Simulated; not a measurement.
# TaTi3N4: further runs on a relaxed guess, part 2 of 3

Aim: for this structure of TaTi3N4, compute bands, density of states and charges, tighten the relaxation and compute its phonons.

DFT PBE, scalar-relativistic, plane waves, PAW. The steps go on from the part before.

## Step 4: Tight relaxation for the response runs, on the response runs' mesh and smearing

Contents of input.yaml:

```yaml
crystal:
  lattice:
    - [4.296612508, 0.0, 0.0]
    - [0.0, 4.296612508, 0.0]
    - [0.0, 0.0, 4.296612508]
  atoms:
    - { symbol: Ti, position: [0.0, 0.0, 0.5] }
    - { symbol: Ti, position: [0.5, 0.0, 0.0] }
    - { symbol: Ti, position: [0.0, 0.5, 0.0] }
    - { symbol: Ta, position: [0.5, 0.5, 0.5] }
    - { symbol: "N", position: [0.5, 0.5, 0.0] }
    - { symbol: "N", position: [0.0, 0.5, 0.5] }
    - { symbol: "N", position: [0.5, 0.0, 0.5] }
    - { symbol: "N", position: [0.0, 0.0, 0.0] }
basis:
  ecutwfc: 420
kpoints:
  mp_grid: { grid: [10, 10, 10] }
hamiltonian:
  xc: pbe
scf:
  occupations: { method: fermi_dirac, width: 0.15 }
output:
  forces: true
  stress: true
  eigenvalues: true
  write_density: true
  write_potential: true
  elf: true
  volumetric_format: npy
relax:
  adjacent_minimum: "off"
  f_tol: 0.001
  max_steps: 60
  cell: { stress_tol: 0.01 }
```

The run is started by

```bash
> dft run input.yaml --threads 1 --pin off --max-ram 2560MiB --backend cpu --events-out ev --progress --plain --runs-dir out
```

What it wrote:

```text
Warning: RAYON_NUM_THREADS=1 ignored (pool sized by the plan → 1); use --threads N
band count auto-derived: 44 (N_el = 69.0; filled up to band 35; 43 by the electrons, moments and atoms)
Engine: dft, x86_64-unknown-linux-gnu
Pseudopotentials: kind: paw
Pseudopotential: Ti, paw, valence charge 12, recommended cutoff 420 eV (normal), Ti.paw
Pseudopotential: Ta, paw, valence charge 13, recommended cutoff 420 eV (normal), Ta.paw
Pseudopotential: N, paw, valence charge 5, recommended cutoff 420 eV (normal), N.paw
Functional definition: PBE
  parameter kappa = 0.804
  parameter beta = 0.06672455060314922
  exchange = pbe_x(kappa = kappa, mu = beta*pi^2/3)
  correlation = pbe_c(beta = beta)
Crystal: 8 atoms, lattice volume = 79.319 Å³
Basis set: ecut = 420 eV, 1551 PW (Γ), exchange–correlation on 60×60×60 points (8 copies of the dense FFT grid, shifted against one another)
Bands: 44, of which v1, the nominal top of the filled ones, is band 35 counted from 1 (34 counted from 0)
Symmetry: 48 space group operations
Space group: Pm-3m (ITA 221), of the structure as read, at distance tolerance 4.3e-5 Å
k-points: 56 of 1000
Non-local potential: Ti, projectors of the file, l = 0: 3, l = 1: 2, l = 2: 3, l = 3: 1
Non-local potential: Ta, projectors of the file, l = 0: 3, l = 1: 2, l = 2: 2, l = 3: 1
Non-local potential: N, projectors of the file, l = 0: 2, l = 1: 2, l = 2: 1
PAW form: soft (Blöchl's): semilocal exchange-correlation on the pseudo side does not see the compensation charge
PAW one-centre angular grid: Ti, 590 points (default); XC on 64 Gauss nodes
PAW one-centre angular grid: Ta, 590 points (default); XC on 64 Gauss nodes
PAW one-centre angular grid: N, 110 points (default); XC on 64 Gauss nodes
Initial density: superposition of atomic densities (neutral atoms: chi_scale 0, normalization atom), corrected by the library's trained network
Initial wavefunctions: pseudopotential atomic-orbital guess
Functional: x = pbe(κ = 0.804, μ = 0.2195149727645171), c = pbe(β = 0.06672455060314922)
SCF iter   1: F=—  HF=-18979.642784 eV  |F-HF|=—  |Δ(HF+E_count)|=         —  Δρ=5.43e-3  dr2=3.69e-2  ethr=1.77e-3  ⟨swp⟩=4.6  Hψ=9135  notcnv=0
preconditioner: auto → Kerker (q_TF=auto, 2.666 Å⁻¹)  [metal: Δε(μ)=0.025 eV  Ē_g=8.761 eV  σ=0.150 eV  W_gap=0.04  n_scr=26 (ndim 8)  ℏωp=25.4 eV  f_vac=0.000  D(μ)=3.83/eV (n_scr^D=32)]
SCF iter   2: F=—  HF=-18979.638837 eV  |F-HF|=—  |Δ(HF+E_count)|=   3.95e-3  Δρ=2.28e-3  dr2=7.85e-3  ethr=5.35e-5  ⟨swp⟩=1.0  Hψ=2913  notcnv=0
SCF iter   3: F=—  HF=-18979.638026 eV  |F-HF|=—  |Δ(HF+E_count)|=   8.11e-4  Δρ=4.74e-4  dr2=4.43e-4  ethr=1.14e-5  ⟨swp⟩=2.0  Hψ=2837  notcnv=0
SCF iter   4: F=—  HF=-18979.637946 eV  |F-HF|=—  |Δ(HF+E_count)|=   8.02e-5  Δρ=1.45e-4  dr2=2.58e-5  ethr=6.42e-7  ⟨swp⟩=2.1  Hψ=3084  notcnv=0
SCF iter   5: F=—  HF=-18979.637412 eV  |F-HF|=—  |Δ(HF+E_count)|=   5.35e-4  Δρ=4.49e-5  dr2=1.10e-6  ethr=3.73e-8  ⟨swp⟩=2.7  Hψ=4668  notcnv=0
SCF iter   6: F=-18979.637412 eV  HF=-18979.637412 eV  |F-HF|=1.32e-8  |Δ(HF+E_count)|=   6.35e-8  Δρ=8.81e-6  dr2=4.43e-8  ethr=1.45e-10  ⟨swp⟩=10.6  Hψ=16201  notcnv=0
SCF 1 converged in 6 iterations: F = -18979.637412 eV  dr2 = 4.43e-8
relax step   1: F+E_penalty+E_count = -18979.63741158 eV  Δ(F+E_penalty+E_count) = +0.000e0 eV  max|allowed force component| = 1.491e-29 eV/Å  Δτ_max = 0.0000 Å  P = +0.370 GPa  Ω = 79.319 Å³  (6 SCF iters, dr2 threshold 1.00e-7 eV, accepted)
Crystal: 8 atoms, lattice volume = 79.416 Å³
Initial density: handed on by an earlier stage of this run
Initial wavefunctions: those handed on with the density
iter 1 solved again at ethr=6.87e-8 eV; its pass at ethr=3.10e-3 eV (dr2=4.74e-5 eV) is discarded
SCF iter   1: F=—  HF=-18979.637776 eV  |F-HF|=—  |Δ(HF+E_count)|=         —  Δρ=2.27e-4  dr2=4.46e-5  ethr=6.87e-8  ⟨swp⟩=2.0  Hψ=11363  notcnv=0
preconditioner: auto → Kerker (q_TF=auto, 2.665 Å⁻¹)  [metal: Δε(μ)=0.025 eV  Ē_g=8.784 eV  σ=0.150 eV  W_gap=0.04  n_scr=26 (ndim 8)  ℏωp=25.3 eV  f_vac=0.000  D(μ)=3.82/eV (n_scr^D=32)]
SCF iter   2: F=—  HF=-18979.637231 eV  |F-HF|=—  |Δ(HF+E_count)|=   5.45e-4  Δρ=8.42e-5  dr2=6.91e-6  ethr=6.46e-8  ⟨swp⟩=2.0  Hψ=3423  notcnv=0
iter 3 did not close the SCF: its close was put off for the readings that it lacked (scf_convergence_deferred on its scf_iter line)
SCF iter   3: F=-18979.637229 eV  HF=-18979.637229 eV  |F-HF|=1.56e-8  |Δ(HF+E_count)|=   1.13e-6  Δρ=2.03e-5  dr2=1.48e-7  ethr=1.00e-8  ⟨swp⟩=2.0  Hψ=3480  notcnv=0
iter 4 did not close the SCF: its close was put off for the readings that it lacked (scf_convergence_deferred on its scf_iter line)
SCF iter   4: F=-18979.637229 eV  HF=-18979.637229 eV  |F-HF|=1.92e-8  |Δ(HF+E_count)|=   9.76e-9  Δρ=6.62e-6  dr2=3.56e-8  ethr=2.15e-10  ⟨swp⟩=2.0  Hψ=3345  notcnv=0
iter 5 did not close the SCF: its close was put off for the readings that it lacked (scf_convergence_deferred on its scf_iter line)
SCF iter   5: F=-18979.637229 eV  HF=-18979.637229 eV  |F-HF|=2.80e-10  |Δ(HF+E_count)|=   1.57e-9  Δρ=1.71e-6  dr2=1.77e-9  ethr=5.16e-11  ⟨swp⟩=2.0  Hψ=3196  notcnv=0
SCF iter   6: F=-18979.637229 eV  HF=-18979.637229 eV  |F-HF|=0.00e0  |Δ(HF+E_count)|=  4.07e-10  Δρ=2.89e-7  dr2=4.58e-11  ethr=2.56e-12  ⟨swp⟩=5.0  Hψ=12168  notcnv=0
SCF 2 converged in 6 iterations: F = -18979.637229 eV  dr2 = 4.58e-11
relax step   2: F+E_penalty+E_count = -18979.63722940 eV  Δ(F+E_penalty+E_count) = +1.822e-4 eV  max|allowed force component| = 5.128e-29 eV/Å  Δτ_max = 0.0000 Å  P = +0.009 GPa  Ω = 79.416 Å³  energy of the carried Pulay correction = -2.968e-4 eV  (6 SCF iters, dr2 threshold 3.42e-7 eV, accepted)
Initial wavefunctions: pseudopotential atomic-orbital guess (no wavefunctions were taken with the density)
iter 1 solved again at ethr=2.57e-8 eV; its pass at ethr=3.10e-3 eV (dr2=1.77e-5 eV) is discarded
SCF iter   1: F=—  HF=-18979.638058 eV  |F-HF|=—  |Δ(HF+E_count)|=         —  Δρ=2.61e-5  dr2=3.02e-7  ethr=2.57e-8  ⟨swp⟩=4.0  Hψ=16019  notcnv=0
preconditioner: auto → Kerker (q_TF=auto, 2.665 Å⁻¹)  [metal: Δε(μ)=0.025 eV  Ē_g=8.786 eV  σ=0.150 eV  W_gap=0.04  n_scr=26 (ndim 8)  ℏωp=25.3 eV  f_vac=0.000  D(μ)=3.82/eV (n_scr^D=32)]
SCF iter   2: F=—  HF=-18979.637521 eV  |F-HF|=—  |Δ(HF+E_count)|=   5.37e-4  Δρ=1.15e-5  dr2=7.74e-8  ethr=4.38e-10  ⟨swp⟩=3.0  Hψ=4899  notcnv=0
SCF iter   3: F=—  HF=-18979.637521 eV  |F-HF|=—  |Δ(HF+E_count)|=   1.88e-9  Δρ=7.45e-6  dr2=2.88e-8  ethr=1.12e-10  ⟨swp⟩=1.3  Hψ=2502  notcnv=0
SCF iter   4: F=—  HF=-18979.637521 eV  |F-HF|=—  |Δ(HF+E_count)|=   4.69e-9  Δρ=1.34e-6  dr2=9.62e-10  ethr=4.18e-11  ⟨swp⟩=2.0  Hψ=3316  notcnv=0
SCF iter   5: F=—  HF=-18979.637521 eV  |F-HF|=—  |Δ(HF+E_count)|=  1.27e-10  Δρ=3.04e-7  dr2=4.15e-11  ethr=1.39e-12  ⟨swp⟩=2.0  Hψ=3053  notcnv=0
SCF iter   6: F=—  HF=-18979.637521 eV  |F-HF|=—  |Δ(HF+E_count)|=  3.64e-12  Δρ=1.49e-7  dr2=1.08e-11  ethr=1.00e-12  ⟨swp⟩=1.0  Hψ=2464  notcnv=0
SCF iter   7: F=—  HF=-18979.637521 eV  |F-HF|=—  |Δ(HF+E_count)|=  3.64e-12  Δρ=8.66e-8  dr2=3.90e-12  ethr=1.00e-12  ⟨swp⟩=5.0  Hψ=8083  notcnv=0
SCF iter   8: F=-18979.637521 eV  HF=-18979.637521 eV  |F-HF|=3.64e-12  |Δ(HF+E_count)|=  3.64e-12  Δρ=4.52e-8  dr2=9.49e-13  ethr=1.00e-12  ⟨swp⟩=4.1  Hψ=7591  notcnv=0
SCF 3 converged in 8 iterations: F = -18979.637521 eV  dr2 = 9.49e-13
relax step   3: F+E_penalty+E_count = -18979.63752107 eV  Δ(F+E_penalty+E_count) = -2.917e-4 eV  max|allowed force component| = 6.357e-29 eV/Å  Δτ_max = 0.0000 Å  P = +0.015 GPa  Ω = 79.416 Å³  stress off target by 1.45e-2 GPa  SCF on the basis re-selected at this cell (its energy is not comparable with the rows above)  (8 SCF iters)
[... 12 lines left out ...]
relax step   4: F+E_penalty+E_count = -18979.63750927 eV  Δ(F+E_penalty+E_count) = +1.180e-5 eV  max|allowed force component| = 1.606e-29 eV/Å  Δτ_max = 0.0000 Å  P = +0.000 GPa  Ω = 79.420 Å³  energy of the carried Pulay correction = -1.198e-5 eV  (6 SCF iters, accepted)
iter 1 solved again at ethr=2.60e-8 eV; its pass at ethr=3.10e-3 eV (dr2=1.80e-5 eV) is discarded
SCF iter   1: F=—  HF=-18979.638047 eV  |F-HF|=—  |Δ(HF+E_count)|=         —  Δρ=2.35e-5  dr2=2.65e-7  ethr=2.60e-8  ⟨swp⟩=4.0  Hψ=16012  notcnv=0
SCF iter   2: F=—  HF=-18979.637509 eV  |F-HF|=—  |Δ(HF+E_count)|=   5.37e-4  Δρ=1.15e-5  dr2=7.57e-8  ethr=3.84e-10  ⟨swp⟩=3.0  Hψ=4970  notcnv=0
SCF iter   3: F=—  HF=-18979.637509 eV  |F-HF|=—  |Δ(HF+E_count)|=   1.85e-9  Δρ=7.43e-6  dr2=2.83e-8  ethr=1.10e-10  ⟨swp⟩=1.3  Hψ=2501  notcnv=0
SCF iter   4: F=—  HF=-18979.637509 eV  |F-HF|=—  |Δ(HF+E_count)|=   2.45e-9  Δρ=4.67e-6  dr2=1.06e-8  ethr=4.11e-11  ⟨swp⟩=1.3  Hψ=2501  notcnv=0
SCF iter   5: F=—  HF=-18979.637509 eV  |F-HF|=—  |Δ(HF+E_count)|=   1.00e-9  Δρ=3.53e-6  dr2=5.86e-9  ethr=1.53e-11  ⟨swp⟩=1.0  Hψ=2464  notcnv=0
SCF iter   6: F=—  HF=-18979.637509 eV  |F-HF|=—  |Δ(HF+E_count)|=  7.53e-10  Δρ=2.63e-6  dr2=3.34e-9  ethr=8.49e-12  ⟨swp⟩=1.0  Hψ=2464  notcnv=0
SCF iter   7: F=—  HF=-18979.637509 eV  |F-HF|=—  |Δ(HF+E_count)|=  3.20e-10  Δρ=2.08e-6  dr2=2.07e-9  ethr=4.83e-12  ⟨swp⟩=1.0  Hψ=2464  notcnv=0
SCF iter   8: F=—  HF=-18979.637509 eV  |F-HF|=—  |Δ(HF+E_count)|=  4.77e-10  Δρ=7.59e-7  dr2=2.75e-10  ethr=2.99e-12  ⟨swp⟩=2.1  Hψ=2763  notcnv=0
SCF iter   9: F=—  HF=-18979.637509 eV  |F-HF|=—  |Δ(HF+E_count)|=  5.46e-11  Δρ=3.78e-7  dr2=7.23e-11  ethr=1.00e-12  ⟨swp⟩=1.0  Hψ=2464  notcnv=0
SCF iter  10: F=-18979.637509 eV  HF=-18979.637509 eV  |F-HF|=0.00e0  |Δ(HF+E_count)|=  1.46e-11  Δρ=3.71e-8  dr2=4.80e-13  ethr=1.00e-12  ⟨swp⟩=4.5  Hψ=10231  notcnv=0
SCF 5 converged in 10 iterations: F = -18979.637509 eV  dr2 = 4.80e-13
relax step   5: F+E_penalty+E_count = -18979.63750927 eV  Δ(F+E_penalty+E_count) = +0.000e0 eV  max|allowed force component| = 7.428e-30 eV/Å  Δτ_max = 0.0000 Å  P = +0.000 GPa  Ω = 79.420 Å³  stress off target by 2.47e-4 GPa  SCF on the basis re-selected at this cell (its energy is not comparable with the rows above)  (10 SCF iters)
basis re-selected at this cell: Δ(F+E_penalty+E_count) = +0.000e0 eV, ΔP = +0.000 GPa vs the last step (what re-selecting the basis moved, of the pressure what is left beyond the Pulay correction that the steps carried, after the strain that the cell walked since its last selection, with what the two solves' SCF thresholds leave and, on support functions, any second-order correction that the steps lacked; it is no measure of the basis error at this ecutwfc). This SCF's stress stands 2.47e-4 GPa from its target on what of the cell is left free (relax.cell.stress_tol is 1.00e-2 GPa) and its largest allowed force component is 7.43e-30 eV/Å (relax.f_tol is 1.00e-3 eV/Å): within both
SCF converged after 10 iterations
Free energy (F): -18979.637509 eV
Harris-Foulkes:  -18979.637509 eV  (|F-HF|=0.00e0)
Internal energy: -18979.360665 eV  (E = F + TS)
E sigma→0 (E₀):  -18979.499087 eV
Entropy (-TS):   -0.276845 eV (-34.606 meV/atom)
Fermi energy:    18.157436 eV
--- Per-component energies (eV) ---
  E_band       = -330.403467
  E_kinetic    = 1718.569383
  E_local      = -2986.645305  (includes V_loc(G=0)·N_el)
  E_nonlocal   = 215.600540
  E_hartree    = 1153.974867
  E_xc         = -758.830629
  E_vxc        = -886.042371  (∫ρ·V_xc dr)
  E_paw        = -12047.173243  (= ΣΔE_a)
  E_vpaw       = -699.836275  (= ΣTr[D̂ρ^β])
  E_aug_tail   = 0.000819  (compensation charges beyond the density's cutoff)
  E_ewald      = -6274.857097
  E_smearing   = -0.276845  (= −TS)
  E_closure    = 0.000000  (closes the sum)
  Σ components = -18979.637509   (vs F -18979.637509, Δ=0.00e0)
--- Forces (eV/Å), atoms counted from 1 ---
  atom   1  Ti    -0.00000000    -0.00000000     0.00000000
  atom   2  Ti    -0.00000000    -0.00000000     0.00000000
  atom   3  Ti    -0.00000000     0.00000000     0.00000000
  atom   4  Ta     0.00000000     0.00000000     0.00000000
  atom   5  N      0.00000000    -0.00000000    -0.00000000
  atom   6  N      0.00000000    -0.00000000    -0.00000000
  atom   7  N      0.00000000     0.00000000     0.00000000
  atom   8  N     -0.00000000     0.00000000    -0.00000000
  max |Σ_I F_I| component: 1.63e-29 eV/Å
--- Stress (GPa, compression-positive) ---
        0.000247       0.000000      -0.000000
        0.000000       0.000247      -0.000000
       -0.000000      -0.000000       0.000247
  P = ⅓ Tr σ = 0.0002 GPa (0.002 kbar)
--- Band table (eV; the first three rows and the last of 56) ---
  k-point 0: bands = ["-51.0499", "-39.6778", "-39.5956", "-39.5956", "-17.7040", "-17.7040", "-17.7040", "-16.1012", "-16.1012", "-16.1012", "-15.9280", "-15.9280", "-15.9280", "-15.7777", "-15.7777", "-15.7777", "0.5452", "1.7312", "1.7312", "2.4809", "12.1200", "12.1200", "12.1200", "14.3741", "14.3741", "14.3741", "14.4676", "14.4676", "14.4676", "14.6681", "14.6681", "14.6681", "15.6826", "15.6826", "15.6826", "17.2960", "17.2960", "17.2960", "18.6505", "18.6505", "19.6477", "19.9411", "19.9411", "20.3782"]
  k-point 1: bands = ["-51.0499", "-39.6761", "-39.5974", "-39.5956", "-17.7040", "-17.7024", "-17.7024", "-16.0980", "-16.0980", "-16.0973", "-15.9299", "-15.9294", "-15.9294", "-15.7891", "-15.7815", "-15.7815", "0.6131", "1.7674", "1.7721", "2.5095", "11.9973", "12.1162", "12.1162", "13.7967", "13.7967", "14.1411", "14.2974", "14.5157", "14.5284", "14.5284", "15.1759", "15.2797", "15.2797", "15.5112", "15.5112", "17.2109", "17.5471", "17.5471", "18.6767", "19.1067", "19.7170", "20.0660", "20.1428", "20.3604"]
  k-point 2: bands = ["-51.0499", "-39.6710", "-39.6025", "-39.5955", "-17.7039", "-17.6983", "-17.6983", "-16.0892", "-16.0892", "-16.0848", "-15.9349", "-15.9329", "-15.9329", "-15.8211", "-15.7918", "-15.7918", "0.8014", "1.8640", "1.8740", "2.5895", "11.6878", "12.1091", "12.1091", "13.2585", "13.2585", "13.4303", "13.5984", "14.2688", "14.4869", "14.4869", "14.6560", "15.1847", "15.1847", "16.1450", "16.1450", "16.9756", "18.1007", "18.1007", "18.7529", "19.6831", "19.8600", "20.2756", "20.2756", "20.3795"]
  k-point 55: bands = ["-51.0495", "-39.6224", "-39.6224", "-39.6224", "-17.7614", "-17.7614", "-17.7614", "-16.2869", "-16.0740", "-16.0740", "-16.0740", "-15.7936", "-15.7936", "-15.7936", "-15.7708", "-15.7708", "3.0973", "3.0973", "3.0973", "3.5324", "9.0001", "9.5956", "9.5956", "9.5956", "11.1713", "11.1713", "12.4484", "12.4484", "12.4484", "12.5915", "12.5915", "12.5915", "19.6362", "19.6362", "19.6926", "19.6926", "19.6926", "19.9780", "19.9780", "19.9780", "20.0497", "20.9973", "20.9973", "20.9973"]
--- Relaxed structure (3 steps of the walk, 3 accepted, 2 SCFs on fresh bases) ---
  F+E_penalty+E_count = -18979.63750927 eV   max|allowed force component| = 7.428e-30 eV/Å   (the final SCF, on the basis selected at the relaxed cell)
  cell:  # Å, volume = 79.4201 Å³
    - [4.298432066464229, 2.6882772140405166e-34, 0.0]
    - [2.447535970992112e-34, 4.298432066464229, -2.006177025403371e-36]
    - [1.6049416203226967e-35, -2.006177025403371e-36, 4.298432066464229]
  atoms:
    - { symbol: Ti, position: [-1.4249287447608507e-39, -3.377081008683538e-39, 0.5] }
    - { symbol: Ti, position: [0.5, 2.3226338056428884e-39, 1.1399429479169126e-40] }
    - { symbol: Ti, position: [4.0467974373014013e-39, 0.5, 3.419828843751107e-40] }
    - { symbol: Ta, position: [0.5, 0.5, 0.5] }
    - { symbol: N, position: [0.5, 0.5, 7.97960066939162e-40] }
    - { symbol: N, position: [5.8707061760471426e-39, 0.5, 0.5] }
    - { symbol: N, position: [0.5, 2.0376480109023582e-39, 0.5] }
    - { symbol: N, position: [1.316634100535043e-38, -2.5221237637729315e-39, -5.6997147056116134e-40] }
```

Run time: 38 s. Hardware: 1 thread of Intel Xeon 6975P-C (Granite Rapids), shared host; peak memory 0.53 GiB.

Step by step:

| step | energy from step 1 (eV/cell) | largest force component (eV/Å) | pressure (GPa) | volume (Å³) |
| --- | --- | --- | --- | --- |
| 1 | 0.0000 | 0.0000 | 0.37 | 79.32 |
| 2 | 0.0002 | 0.0000 | 0.01 | 79.42 |
| 3 | -0.0001 | 0.0000 | 0.01 | 79.42 |
| 4 | -0.0001 | 0.0000 | 0.00 | 79.42 |
| 5 | -0.0001 | 0.0000 | 0.00 | 79.42 |

Step 1 is the start. Steps 3, 5 each repeat the geometry before them on a plane-wave basis chosen anew, so the energy can jump there without any move.

|  | before | after | change |
| --- | --- | --- | --- |
| a (Å) | 4.297 | 4.298 | 0.0 % |
| b (Å) | 4.297 | 4.298 | 0.0 % |
| c (Å) | 4.297 | 4.298 | 0.0 % |
| volume (Å³/atom) | 9.91 | 9.93 | +0.1 % |
| shortest distance (Å) | 2.148 | 2.149 | 0.0 % |
| space group (0.01 Å) | Pm-3m | Pm-3m | same |

Forces and stress were held to the start's 48 operations: a distortion of lower symmetry was not tested.

Density in a lattice plane of the grid's cell (edges 4.30 and 4.30 Å, at 0.500 of the third edge), which holds Ti and Ta and N.

Values in e/Å³, 12 rows by 12 columns:
```
 7.78  5.16  1.22  0.41  0.86  2.20  3.15  2.20  0.86  0.41  1.22  5.16
 2.03  1.22  0.40  0.27  0.46  0.90  1.25  0.90  0.46  0.27  0.40  1.22
 0.51  0.41  0.27  0.23  0.32  0.54  0.70  0.54  0.32  0.23  0.27  0.41
 1.17  0.86  0.46  0.32  0.62  1.68  2.36  1.68  0.62  0.32  0.46  0.86
 3.08  2.20  0.90  0.54  1.68  4.03  4.41  4.03  1.68  0.54  0.90  2.20
 3.52  3.15  1.25  0.70  2.36  4.41  3.04  4.41  2.36  0.70  1.25  3.15
 3.08  2.20  0.90  0.54  1.68  4.03  4.41  4.03  1.68  0.54  0.90  2.20
 1.17  0.86  0.46  0.32  0.62  1.68  2.36  1.68  0.62  0.32  0.46  0.86
 0.51  0.41  0.27  0.23  0.32  0.54  0.70  0.54  0.32  0.23  0.27  0.41
 2.03  1.22  0.40  0.27  0.46  0.90  1.25  0.90  0.46  0.27  0.40  1.22
 7.78  5.16  1.22  0.41  0.86  2.20  3.15  2.20  0.86  0.41  1.22  5.16
10.16  7.78  2.03  0.51  1.17  3.08  3.52  3.08  1.17  0.51  2.03  7.78
```
Columns run along the first of these edges and rows up along the second, over one cell in 12 and 12 even steps from the bottom left corner. Atoms in the plane (fractional): Ti at (0.00, 0.00), Ta at (0.50, 0.50), N at (0.50, 0.00), N at (0.00, 0.50).

ELF in the same plane.

Ten even steps from ' ' (0.00) to '@' (0.80):
```
..--**##++::::**@@@@%%==::==%%@@@@**::::++##**--
**####**==..::++%%@@@@%%%%%%@@@@%%++::..==**####
****++==::..::++##%%@@@@@@@@@@%%##++::..::==++**
--::::......::--++++****##****++++--::......::::
::::::::::::::::::::::------::::::::::::::::::::
######**++--::..::::--======--::::..::--++**####
@@@@@@@@##==::::--**##%%%%%%##**--::::==##@@@@@@
%%%%@@@@%%++::--++%%%%%%##%%%%%%++--::++%%@@@@%%
::==%%@@@@**----**%%##--..--##%%**----**@@@@%%==
  ::**@@@@**----##%%++..  ..++%%##----**@@@@**::
::==%%@@@@**----**%%##--..--##%%**----**@@@@%%==
%%%%@@@@%%++::--++%%%%%%##%%%%%%++--::++%%@@@@%%
@@@@@@@@##==::::--**##%%%%%%##**--::::==##@@@@@@
######**++--::..::::--======--::::..::--++**####
::::::::::::::::::::::------::::::::::::::::::::
--::::......::--++++****##****++++--::......::::
****++==::..::++##%%@@@@@@@@@@%%##++::..::==++**
**####**==..::++%%@@@@%%%%%%@@@@%%++::..==**####
..--**##++::::**@@@@%%==::==%%@@@@**::::++##**--
    ++##++::::**@@@@**..  ..**@@@@**::::++##++  
```
Columns run along the first of these edges and rows up along the second, over one cell in 24 and 20 even steps from the bottom left corner. Atoms in the plane (fractional): Ti at (0.00, 0.00), Ta at (0.50, 0.50), N at (0.50, 0.00), N at (0.00, 0.50).

Both are smooth fields of the valence electrons: close to the nuclei they are not physical.

The highest ELF values outside the cores: 0.82 in the shell around N, 0.7 Å from N.

(Part 2 of 3 ends here.)
